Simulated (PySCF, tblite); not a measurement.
# C₆H₁₅P: protonation, NMR shifts, part 3 of 3

tblite 0.8.0 and PySCF 2.14.0. Atoms count from 0.

## 17. Single point (C₆H₁₅P): wB97X-D3(BJ)/STO-3G

Geometry: PBE0-D3(BJ)/def2-SVP.

What the job is given:

```
{"job": {"kind": "sp", "xc": "wB97X", "basis": "STO-3G", "d3": "d3bj", "grid": 2}, "charge": 0, "multiplicity": 1}
C     -1.610699    -2.286739     0.322089
C     -0.281439    -1.560226     0.469672
P     -0.125742    -0.072823    -0.637852
C      1.567072     0.507408    -0.128022
C      2.696215    -0.308135    -0.741995
C     -1.162572     1.134283     0.327110
C     -1.226963     2.516198    -0.308024
H     -2.459606    -1.651205     0.619500
H     -1.781643    -2.596669    -0.720505
H     -1.644578    -3.189154     0.952159
H     -0.109424    -1.259318     1.518887
H      0.545233    -2.237701     0.197844
H      1.646945     1.557541    -0.455299
H      1.638821     0.515379     0.974642
H      2.630526    -0.315407    -1.841069
H      2.674838    -1.356229    -0.404348
H      3.680277     0.101558    -0.465720
H     -2.175507     0.701385     0.379923
H     -0.791057     1.193510     1.366080
H     -0.237674     2.999258    -0.338454
H     -1.896872     3.184151     0.255489
H     -1.598047     2.461620    -1.343263
```

What it wrote:

```text
coarse grid: 17440 points
cycle   1  E = -572.6141501636  dE =  3.828e-01  |g| = 1.561e-01  |ddm| = 5.426e+00
cycle   2  E = -572.6255135293  dE = -1.136e-02  |g| = 3.538e-02  |ddm| = 3.282e-01
cycle   3  E = -572.6260592974  dE = -5.458e-04  |g| = 9.719e-03  |ddm| = 7.795e-02
cycle   4  E = -572.6260975165  dE = -3.822e-05  |g| = 2.566e-03  |ddm| = 2.004e-02
cycle   5  E = -572.6260996500  dE = -2.133e-06  |g| = 3.384e-04  |ddm| = 4.130e-03
final grid: 159760 points
cycle   6  E = -572.6030962317  dE = -6.316e-06  |g| = 6.513e-04  |ddm| = 6.207e-03
cycle   7  E = -572.6030964256  dE = -1.939e-07  |g| = 1.874e-04  |ddm| = 1.345e-03
cycle   8  E = -572.6030964390  dE = -1.342e-08  |g| = 8.074e-05  |ddm| = 4.186e-04
cycle   9  E = -572.6030964412  dE = -2.197e-09  |g| = 7.314e-06  |ddm| = 1.292e-04
converged SCF energy = -572.6030964412
```

It took 2.9 s on 1 thread of Arm Neoverse V2, shared host; peak memory 0.51 GiB.

A normal end doesn't make this result sound: the basis STO-3G is minimal.

## 18. Single point (C₆H₁₆P+): wB97X-D3(BJ)/STO-3G

Geometry: PBE0-D3(BJ)/def2-SVP.

What the job is given:

```
{"job": {"kind": "sp", "xc": "wB97X", "basis": "STO-3G", "d3": "d3bj", "grid": 2}, "charge": 1, "multiplicity": 1}
C     -1.653858    -2.257464     0.312747
C     -0.257167    -1.662545     0.449385
P     -0.063429    -0.040010    -0.328722
C      1.623916     0.588332    -0.144750
C      2.701486    -0.356120    -0.664456
C     -1.284546     1.143369     0.290051
C     -1.196987     2.524591    -0.348471
H     -2.413114    -1.660942     0.838357
H     -1.956645    -2.359967    -0.740045
H     -1.665260    -3.262481     0.756902
H      0.033935    -1.534672     1.506470
H      0.504267    -2.314201    -0.010269
H      1.648773     1.556138    -0.672423
H      1.754582     0.811101     0.928532
H      2.555726    -0.602223    -1.726883
H      2.744797    -1.293286    -0.091399
H      3.683674     0.127686    -0.571306
H     -2.271162     0.682547     0.117026
H     -1.144531     1.186212     1.384236
H     -0.248891     3.030792    -0.117332
H     -2.006623     3.156634     0.041980
H     -1.312402     2.480563    -1.441747
H     -0.301995    -0.206241    -1.712677
```

What it wrote:

```text
coarse grid: 18064 points
cycle   1  E = -573.0416787856  dE =  7.938e-01  |g| = 2.433e-01  |ddm| = 5.431e+00
cycle   2  E = -573.0665885474  dE = -2.491e-02  |g| = 7.316e-02  |ddm| = 5.436e-01
cycle   3  E = -573.0685553777  dE = -1.967e-03  |g| = 1.187e-02  |ddm| = 1.297e-01
cycle   4  E = -573.0686276297  dE = -7.225e-05  |g| = 1.911e-03  |ddm| = 2.798e-02
cycle   5  E = -573.0686288705  dE = -1.241e-06  |g| = 5.258e-04  |ddm| = 3.369e-03
final grid: 165128 points
cycle   6  E = -573.0451731101  dE = -6.872e-06  |g| = 7.720e-04  |ddm| = 6.480e-03
cycle   7  E = -573.0451733500  dE = -2.399e-07  |g| = 2.941e-04  |ddm| = 1.537e-03
cycle   8  E = -573.0451733766  dE = -2.659e-08  |g| = 6.589e-05  |ddm| = 4.437e-04
cycle   9  E = -573.0451733785  dE = -1.954e-09  |g| = 6.558e-06  |ddm| = 1.366e-04
converged SCF energy = -573.0451733785
```

It took 3 s on 1 thread of Arm Neoverse V2, shared host; peak memory 0.52 GiB.

It converged, yet the result is unsound: the basis STO-3G is minimal.

## 19. Protonation: wB97X-D3(BJ)/STO-3G

This step combines the energies above: geometries from PBE0-D3(BJ)/def2-SVP, zero-point and thermal terms from PBE0-D3(BJ)/def2-SVP.

What the job is given:

```
{"job": {"kind": "pa", "geom": {"xc": "PBE0", "basis": "def2-SVP", "d3": "d3bj", "grid": 1}, "hess": 1, "level": {"xc": "wB97X", "basis": "STO-3G", "d3": "d3bj"}}, "charge": 0, "multiplicity": 1}
C     -1.610699    -2.286739     0.322089
C     -0.281439    -1.560226     0.469672
P     -0.125742    -0.072823    -0.637852
C      1.567072     0.507408    -0.128022
C      2.696215    -0.308135    -0.741995
C     -1.162572     1.134283     0.327110
C     -1.226963     2.516198    -0.308024
H     -2.459606    -1.651205     0.619500
H     -1.781643    -2.596669    -0.720505
H     -1.644578    -3.189154     0.952159
H     -0.109424    -1.259318     1.518887
H      0.545233    -2.237701     0.197844
H      1.646945     1.557541    -0.455299
H      1.638821     0.515379     0.974642
H      2.630526    -0.315407    -1.841069
H      2.674838    -1.356229    -0.404348
H      3.680277     0.101558    -0.465720
H     -2.175507     0.701385     0.379923
H     -0.791057     1.193510     1.366080
H     -0.237674     2.999258    -0.338454
H     -1.896872     3.184151     0.255489
H     -1.598047     2.461620    -1.343263
```

Output (the driver's rows laid out field by field):

```text
protonation site by site, wB97X-D3(BJ)/STO-3G // PBE0-D3(BJ)/def2-SVP

row 1
  formula                 C6H16P
  charge                  1
  multiplicity            1
  smiles                  CC[PH+](CC)CC
  kept                    yes
  pieces                  1
  point_group             C3
  atom                    2
  element                 P
  electronic              1160.67
  enthalpy                1137.11
  free_energy             1105.45
  share_gas               1.0
```

Run time: 6 s. Hardware: 1 thread of Arm Neoverse V2, shared host; peak memory 0.52 GiB.

Diagnosis: the input is at fault (the basis is minimal or nearly so), so its values are no properties of the molecule.

## 20. Summary of results

This closing draws on all 3 parts.

| quantity | value |
| --- | --- |
| strongest single infrared mode (GFN2-xTB) | 2929 cm⁻¹, 76 km/mol |
| zero-point energy (GFN2-xTB) | 122.7 kcal/mol |
| point group | C3 |
| rotational constants (main isotopes) | 1.85, 1.85, 1.02 GHz |
| surface potential, least and greatest | -1.32 V and 0.68 V |
| proton affinity (−ΔH), P2 (wB97X-D3(BJ)/def2-TZVP) | 1001.3 kJ/mol |
| $^{13}$C shifts against TMS (PBE0/pcSseg-1, means over atoms taken as alike) | 25.2, 11.7 ppm |
| $^{1}$H shifts against TMS (PBE0/pcSseg-1, means over atoms taken as alike) | 1.11, 1.06 ppm |
| $^{31}$P shifts against H3PO4 (PBE0/pcSseg-1) | -40.4 ppm |
| runs | 0 failed, 3 ended on unsound input |

In words: No mode is imaginary among the 60: a minimum at this level. The strongest single mode, at 2929 cm⁻¹, has its largest shares on H13, H18 and H10 (the list is cut at 3 atoms). Unscaled tight-binding wavenumbers are off by several per cent, some by more. Its intensities can rank the bands wrongly. The optimisation took 3 steps and gained 0.058 eV; among the close pairs (by a distance rule), C0–H7 changed most, from 1.088 to 1.101 Å (PBE0/def2-SVP). The proton affinity (−ΔH) at P2 is 1001.3 kJ/mol at wB97X-D3(BJ)/def2-TZVP; zero-point and thermal terms move it by -23.5 kJ/mol from the electronic value. At PBE0/pcSseg-1: The largest span, 31 ppm, is at C1, C3, C5, where the paramagnetic term is -97 ppm.
